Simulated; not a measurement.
# NaOs2: what a guessed cell relaxes into, part 4 of 4

The task: take a trial cell of NaOs2 to zero force and stress.

DFT PBE, scalar-relativistic, plane waves, PAW. The steps go on from the part before.

## (6) Variant: xc_grid 4

Contents of input.yaml:

```yaml
crystal:
  lattice:
    - [2.7605241478, 0.0, 0.0]
    - [-1.3802620739, 2.3906840398, 0.0]
    - [0.0, 0.0, 7.58222188]
  atoms:
    - { symbol: Na, position: [0.0, 0.0, 0.5] }
    - { symbol: Os, position: [0.3333333333, 0.6666666667, 0.8657996519] }
    - { symbol: Os, position: [0.6666666667, 0.3333333333, 0.1342003481] }
basis:
  ecutwfc: 420
  xc_grid: 4
kpoints:
  mp_grid: { grid: [18, 18, 6] }
hamiltonian:
  xc: pbe
scf:
  occupations: { method: gaussian, width: 0.1 }
output:
  forces: true
  eigenvalues: true
  stress: true
```

Started as:

```sh
dft run input.yaml --threads 1 --pin off --max-ram 2048MiB --backend cpu --events-out ev --progress --plain --runs-dir out
```

Output, cut to the lines that bear on the results:

```text
Warning: RAYON_NUM_THREADS=1 ignored (pool sized by the plan → 1); use --threads N
[...]
Pseudopotentials: kind: paw
Pseudopotential: Na, paw, valence charge 9, recommended cutoff 420 eV (normal), Na.paw
Pseudopotential: Os, paw, valence charge 16, recommended cutoff 420 eV (normal), Os.paw
Functional definition: PBE
[...]
Crystal: 3 atoms, lattice volume = 50.039 Å³
[...]
Fermi energy:    16.311533 eV
[...]
--- Forces (eV/Å), atoms counted from 1 ---
  atom   1  Na    -0.00000000     0.00000000     0.00000000
  atom   2  Os     0.00000000     0.00000000    -0.00054177
  atom   3  Os    -0.00000000     0.00000000     0.00054177
[...]
--- Stress (GPa, compression-positive) ---
        0.002667       0.000000       0.000000
        0.000000       0.002667       0.000000
        0.000000       0.000000       0.001929
  P = ⅓ Tr σ = 0.0024 GPa (0.024 kbar)
--- Band table (eV; the first three rows and the last of 202) ---
[... band rows left out ...]
[...]
```

Wall time 11 s (1 thread of Arm Neoverse V1, shared host); peak memory 0.5 GiB.

```csv
run,ending,energy change,pressure (GPa),gap (eV),force (eV/Å),cycles,time
step 5,converged,0,0.0,0.00,0.00,-,79 s
variant,converged,0.0 meV/atom,0.0,0.00,0.00,7,11 s
```

Changing the numerical grids leaves the energy as it was (0.0 meV/atom).

## (7) Summary of results

This closing draws on all 4 parts. Changes of volume or cell count from the first structure of part 1.

| quantity | value |
| --- | --- |
| symmetry at the end (tolerance 0.05 Å) | space group P-3m1 (No. 164) |
| conventional cell | a = 2.761 Å, b = 2.761 Å, c = 7.582 Å, α = 90.00°, β = 90.00°, γ = 120.00° |
| volume | 16.68 Å³/atom |
| energy over the elements | +0.57 eV/atom |
| gap on the mesh | none (metal) |

The space group P-3m1 (No. 164) is kept, and the volume per atom shrinks by 23.9 % from the first guess. The formation energy is positive, so the separate elements lie lower. No finished test with a distortion of lower symmetry is shown, so the end may be a saddle point. Spin-orbit coupling is left out for Os. Other magnetic orders were not searched.
